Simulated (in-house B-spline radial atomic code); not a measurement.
# Bh⁴⁵⁺: RPA and G0W0 on different mean-field starts

Aim: see how far the highest quasi-particle level and the RPA correlation energy of Bh⁴⁵⁺ depend on the orbitals that they are built on.

Method: RPA, second order, AC-SOSEX and G0W0 (contour deformation) on a non-relativistic mean field, all electrons; no spin-orbit coupling, Breit or QED terms. Code: an in-house B-spline radial atomic code, version 1.

### Step 1. The atom as given

- element: bohrium (Z = 107)
- charge: +45
- electrons: 62
- configuration: [Kr] 4d10 4f14 5s2 (taken from the isoelectronic series)
- next ion, run as well: [Kr] 4d10 4f14 5s1
- Hamiltonian: non-relativistic, point nucleus
- starts: Hartree-Fock, PBE, LC-ωPBE, CAM-B3LYP, exchange-only LDA

Outer shells as boxes (Hund's rule):

Bh45+
```
[Kr] core
4d [↑↓][↑↓][↑↓][↑↓][↑↓]
4f [↑↓][↑↓][↑↓][↑↓][↑↓][↑↓][↑↓]
5s [↑↓]
```

### Step 2. Run with the Hartree-Fock start

The run's settings:

```ini
Z = 107
electrons = 62.0
configuration = [Kr] 4d10 4f14 5s2
hamiltonian = nr
method = hf
lmax = 9
spin_polarised = False
box_radius = 2.26
intervals = 49
```

The run is started by

```bash
python run_gw.py task.json out
```

task.json lists these runs, among others, and the program works through them in turn.

Main fields of the result record, rounded:

```text
{
  "status": "converged",
  "energies [hartree]": {
    "mean_field": -35641.91436,
    "exx_total": -35641.91436,
    "exchange": -485.718296,
    "rpa": -5.4977447,
    "rpa_summed": -5.3301686,
    "direct_second_order": -5.8311916,
    "second_order_exchange": 1.4660637,
    "sosex": 1.4226948
  },
  "rpa_by_multipole [hartree]": [-1.02171, -1.90075, -0.900758, -0.617654, -0.370438, -0.242675, -0.144836, -0.0780658, -0.0347424, -0.0132733, -0.00420358, -0.000924514, -0.000135597],
  "polarisability [bohr^3: independent particles, RPA]": [0.101182, 0.070589],
  "gap [hartree]": 4.211582,
  "levels [hartree]": [
    {"name": "5s", "occ": 1, "e": -66.42165, "sx": -2.850476, "vxc": -2.850476, "sc": -0.1668933, "z": 0.9901016, "qp": -66.59043, "tail": -0.001885739},
    {"name": "4f", "occ": 1, "e": -91.35097, "sx": -7.733961, "vxc": -7.733961, "sc": 0.1052936, "z": 0.9941125, "qp": -91.25363, "tail": -0.007958785},
    {"name": "4d", "occ": 1, "e": -107.831, "sx": -8.341199, "vxc": -8.341199, "sc": 0.2469588, "z": 0.9425135, "qp": -107.5906, "tail": -0.006605156},
    {"name": "4p", "occ": 1, "e": -119.7358, "sx": -8.815629, "vxc": -8.815629, "sc": 0.296458, "z": 0.9618979, "qp": -119.4453, "tail": -0.00589357},
    {"name": "5p", "occ": 0, "e": -62.21006, "sx": -1.483736, "vxc": -1.483736, "sc": -0.1065411, "z": 0.9904632, "qp": -62.3186, "tail": -0.001991091}
  ],
  "ion_energies [hartree]": {
    "mean_field": -35575.50397,
    "exx_total": -35575.50397,
    "exchange": -483.995369,
    "rpa": -5.3373445,
    "rpa_summed": -5.1714295,
    "direct_second_order": -5.6342626,
    "second_order_exchange": 1.4245139,
    "sosex": 1.3888344
  }
}
```

Wall time 8.4 s (1 thread, shared host).

In the record, exx_total is the Hartree-Fock functional on the start's orbitals, rpa_summed the RPA energy up to lmax and rpa the same with the tail beyond it, gap the smallest same-spin excitation energy of the start. For a level, e is the start's value, sx and sc the exchange and correlation self-energies, vxc the start's own term, z the quasi-particle weight, and qp = e + sx − vxc + sc + tail. Deeper levels of weight under 0.85 meet poles of the self-energy and are not shown.

Highest level 5s: -1807.43 eV in the start, -1812.02 eV after G0W0, weight 0.99.

The largest part of the RPA energy comes from multipole 1 (36 % of the sum).

### Step 3. Run with the PBE start

The settings differ from step 2 so:

```diff
@@ -4,3 +4,3 @@
 hamiltonian = nr
-method = hf
+method = pbe,pbe
 lmax = 9
```

From the record:

```text
{
  "status": "converged",
  "energies [hartree]": {
    "mean_field": -35644.07411,
    "exx_total": -35641.88802,
    "exchange": -485.6077222,
    "rpa": -5.6907989,
    "rpa_summed": -5.5214966,
    "direct_second_order": -6.0765441,
    "second_order_exchange": 1.5322219,
    "sosex": 1.4766492
  },
  "rpa_by_multipole [hartree]": [-1.06517, -1.98723, -0.92836, -0.633589, -0.379017, -0.247616, -0.147327, -0.0792743, -0.0351784, -0.0134193, -0.00424232, -0.000932242, -0.000136602],
  "polarisability [bohr^3: independent particles, RPA]": [0.141771, 0.0883605],
  "gap [hartree]": 2.875421,
  "levels [hartree]": [
    {"name": "5s", "occ": 1, "e": -65.98275, "sx": -2.898875, "vxc": -2.454541, "sc": -0.1894495, "z": 0.9850003, "qp": -66.61846, "tail": -0.001931805},
    {"name": "4f", "occ": 1, "e": -89.5351, "sx": -7.734747, "vxc": -5.905745, "sc": 0.1268263, "z": 0.9925844, "qp": -91.24529, "tail": -0.008021117},
    {"name": "4d", "occ": 1, "e": -105.3416, "sx": -8.330042, "vxc": -5.830871, "sc": 0.2593498, "z": 0.9868346, "qp": -107.5884, "tail": -0.006997224},
    {"name": "4p", "occ": 1, "e": -116.7084, "sx": -8.7945, "vxc": -5.761142, "sc": 0.3387767, "z": 0.9520385, "qp": -119.4089, "tail": -0.005888687},
    {"name": "5p", "occ": 0, "e": -63.10732, "sx": -1.533495, "vxc": -2.435975, "sc": -0.1219501, "z": 0.9858101, "qp": -62.32886, "tail": -0.002061276}
  ],
  "ion_energies [hartree]": {
    "mean_field": -35577.32543,
    "exx_total": -35575.47911,
    "exchange": -483.8802366,
    "rpa": -5.5024227,
    "rpa_summed": -5.3348208,
    "direct_second_order": -5.8317949,
    "second_order_exchange": 1.4767744,
    "sosex": 1.4350137
  }
}
```

Run time: 8.6 s. Hardware: 1 thread, shared host.

Highest level 5s: -1795.48 eV in the start, -1812.78 eV after G0W0, weight 0.99.

### Step 4. Run with the LC-ωPBE start

The settings differ from step 3 so:

```diff
@@ -4,3 +4,3 @@
 hamiltonian = nr
-method = pbe,pbe
+method = lc_wpbe
 lmax = 9
```

From the record:

```text
{
  "status": "converged",
  "energies [hartree]": {
    "mean_field": -35643.35374,
    "exx_total": -35641.88913,
    "exchange": -485.5984592,
    "rpa": -5.6636714,
    "rpa_summed": -5.4944886,
    "direct_second_order": -6.0367821,
    "second_order_exchange": 1.517885,
    "sosex": 1.4665686
  },
  "rpa_by_multipole [hartree]": [-1.06116, -1.96999, -0.925385, -0.632199, -0.37833, -0.247232, -0.14714, -0.0791818, -0.0351482, -0.0134096, -0.00423958, -0.000931675, -0.000136519],
  "polarisability [bohr^3: independent particles, RPA]": [0.124582, 0.0811444],
  "gap [hartree]": 3.311697,
  "levels [hartree]": [
    {"name": "5s", "occ": 1, "e": -66.21363, "sx": -2.89918, "vxc": -2.685146, "sc": -0.1830033, "z": 0.98679, "qp": -66.6126, "tail": -0.001933159},
    {"name": "4f", "occ": 1, "e": -89.75314, "sx": -7.73413, "vxc": -6.121023, "sc": 0.1237388, "z": 0.9928771, "qp": -91.25053, "tail": -0.008018092},
    {"name": "4d", "occ": 1, "e": -105.5628, "sx": -8.329795, "vxc": -6.0498, "sc": 0.2515791, "z": 0.986204, "qp": -107.5982, "tail": -0.006985284},
    {"name": "4p", "occ": 1, "e": -116.9334, "sx": -8.794815, "vxc": -5.984393, "sc": 0.3049313, "z": 0.9260446, "qp": -119.4446, "tail": -0.005726234},
    {"name": "5p", "occ": 0, "e": -62.90194, "sx": -1.533249, "vxc": -2.22966, "sc": -0.1191194, "z": 0.9874575, "qp": -62.32671, "tail": -0.002062202}
  ],
  "ion_energies [hartree]": {
    "mean_field": -35576.60062,
    "exx_total": -35575.48045,
    "exchange": -483.8710054,
    "rpa": -5.4849382,
    "rpa_summed": -5.3174526,
    "direct_second_order": -5.8095399,
    "second_order_exchange": 1.4679594,
    "sosex": 1.4278249
  }
}
```

Run time: 9.3 s. Hardware: 1 thread, shared host.

The 5s level moves from -1801.76 to -1812.62 eV (weight 0.99).

### Step 5. Run with the CAM-B3LYP start

The settings differ from step 4 so:

```diff
@@ -4,3 +4,3 @@
 hamiltonian = nr
-method = lc_wpbe
+method = camb3lyp
 lmax = 9
```

From the record:

```text
{
  "status": "converged",
  "energies [hartree]": {
    "mean_field": -35645.89095,
    "exx_total": -35641.89479,
    "exchange": -485.6309513,
    "rpa": -5.6421982,
    "rpa_summed": -5.4732997,
    "direct_second_order": -6.0115987,
    "second_order_exchange": 1.5126754,
    "sosex": 1.4616916
  },
  "rpa_by_multipole [hartree]": [-1.05571, -1.96274, -0.921836, -0.629942, -0.377072, -0.246488, -0.146755, -0.0789929, -0.0350776, -0.0133856, -0.00423304, -0.00093035, -0.000136345],
  "polarisability [bohr^3: independent particles, RPA]": [0.125359, 0.0815901],
  "gap [hartree]": 3.296147,
  "levels [hartree]": [
    {"name": "5s", "occ": 1, "e": -66.17787, "sx": -2.890593, "vxc": -2.642264, "sc": -0.1824544, "z": 0.9868294, "qp": -66.61058, "tail": -0.001924389},
    {"name": "4f", "occ": 1, "e": -89.9704, "sx": -7.734456, "vxc": -6.342214, "sc": 0.1212632, "z": 0.9930443, "qp": -91.24938, "tail": -0.008006916},
    {"name": "4d", "occ": 1, "e": -105.9022, "sx": -8.331483, "vxc": -6.394118, "sc": 0.2458635, "z": 0.9858968, "qp": -107.6006, "tail": -0.006971201},
    {"name": "4p", "occ": 1, "e": -117.3679, "sx": -8.797391, "vxc": -6.423992, "sc": 0.2937908, "z": 0.9317705, "qp": -119.4533, "tail": -0.005750012},
    {"name": "5p", "occ": 0, "e": -62.88173, "sx": -1.52476, "vxc": -2.199377, "sc": -0.1179003, "z": 0.9875127, "qp": -62.32706, "tail": -0.00204938}
  ],
  "ion_energies [hartree]": {
    "mean_field": -35579.19243,
    "exx_total": -35575.48562,
    "exchange": -483.9052798,
    "rpa": -5.4637638,
    "rpa_summed": -5.2965561,
    "direct_second_order": -5.7847493,
    "second_order_exchange": 1.4626811,
    "sosex": 1.4229243
  }
}
```

Run time: 9.5 s. Hardware: 1 thread, shared host.

G0W0 moves 5s down by 11.8 eV, to -1812.57 eV.

### Step 6. Run with the exchange-only LDA start

The settings differ from step 5 so:

```diff
@@ -4,3 +4,3 @@
 hamiltonian = nr
-method = camb3lyp
+method = lda,
 lmax = 9
```

From the record:

```text
{
  "status": "converged",
  "energies [hartree]": {
    "mean_field": -35623.41871,
    "exx_total": -35641.87024,
    "exchange": -485.4780387,
    "rpa": -5.6937501,
    "rpa_summed": -5.5245333,
    "direct_second_order": -6.0806332,
    "second_order_exchange": 1.5330575,
    "sosex": 1.4772741
  },
  "rpa_by_multipole [hartree]": [-1.06726, -1.98816, -0.928593, -0.633586, -0.378989, -0.247549, -0.14727, -0.0792349, -0.0351619, -0.0134134, -0.00423968, -0.0009316, -0.000136495],
  "polarisability [bohr^3: independent particles, RPA]": [0.142112, 0.0884581],
  "gap [hartree]": 2.865298,
  "levels [hartree]": [
    {"name": "5s", "occ": 1, "e": -65.9311, "sx": -2.903503, "vxc": -2.401428, "sc": -0.188831, "z": 0.9851293, "qp": -66.62394, "tail": -0.001936543},
    {"name": "4f", "occ": 1, "e": -89.42171, "sx": -7.733116, "vxc": -5.771821, "sc": 0.1282393, "z": 0.9924959, "qp": -91.26278, "tail": -0.008014594},
    {"name": "4d", "occ": 1, "e": -105.206, "sx": -8.326004, "vxc": -5.674585, "sc": 0.2613551, "z": 0.9868236, "qp": -107.603, "tail": -0.006988749},
    {"name": "4p", "occ": 1, "e": -116.5471, "sx": -8.78756, "vxc": -5.577967, "sc": 0.3465598, "z": 0.946308, "qp": -119.416, "tail": -0.005845824},
    {"name": "5p", "occ": 0, "e": -63.0658, "sx": -1.538137, "vxc": -2.394205, "sc": -0.1215229, "z": 0.9857937, "qp": -62.33332, "tail": -0.00206682}
  ],
  "ion_energies [hartree]": {
    "mean_field": -35556.75888,
    "exx_total": -35575.46219,
    "exchange": -483.7535216,
    "rpa": -5.5048903,
    "rpa_summed": -5.3373711,
    "direct_second_order": -5.8350766,
    "second_order_exchange": 1.4774097,
    "sosex": 1.4355259
  }
}
```

Run time: 8.4 s. Hardware: 1 thread, shared host.

G0W0 moves 5s down by 18.9 eV, to -1812.93 eV.

### Step 7. All runs in one table

```
            start  level  mean field (eV)  G0W0 (eV)  weight  RPA (hartree)  RPA+SOSEX (hartree)  α, direct RPA (bohr³)   time
     Hartree-Fock     5s         -1807.43   -1812.02   0.990       -5.49774             -4.07505                0.07059  8.4 s
              PBE     5s         -1795.48   -1812.78   0.985       -5.69080             -4.21415                0.08836  8.6 s
          LC-ωPBE     5s         -1801.76   -1812.62   0.987       -5.66367             -4.19710                0.08114  9.3 s
        CAM-B3LYP     5s         -1800.79   -1812.57   0.987       -5.64220             -4.18051                0.08159  9.5 s
exchange-only LDA     5s         -1794.08   -1812.93   0.985       -5.69375             -4.21648                0.08846  8.4 s
```

Times are single runs on a shared host.

Removal energy from total energies of the two species (eV):

```
            start  mean field  HF functional     RPA  RPA+SOSEX  second order
     Hartree-Fock      1807.1         1807.1  1811.5     1810.6        1811.3
              PBE      1816.3         1807.1  1812.2     1811.1        1812.2
          LC-ωPBE      1816.4         1807.1  1811.9     1810.9        1811.9
        CAM-B3LYP      1815.0         1807.1  1811.9     1810.9        1811.9
exchange-only LDA      1813.9         1807.1  1812.2     1811.1        1812.2
```

### Step 8. Outcome

```
                                       quantity                       value
highest level, mean field (range over the runs)     -1807.43 to -1794.08 eV
      highest level, G0W0 (range over the runs)     -1812.93 to -1812.02 eV
                         RPA correlation energy    -5.694 to -5.498 hartree
                                      RPA+SOSEX  -4.2165 to -4.0750 hartree
```

What this shows: G0W0 turns a spread of 13.3 eV among the starts into one of 0.91 eV, 6.8 % of it. On the semilocal starts the correction is downwards, 17 to 19 eV, since their self-interaction lifts occupied levels. RPA gives the most correlation on exchange-only LDA and the least on Hartree-Fock (3.4 % apart); over the runs it loosely follows the gap of the start, as smaller excitation energies give more correlation. For so heavy an element the non-relativistic levels are a model, not the real atom's.
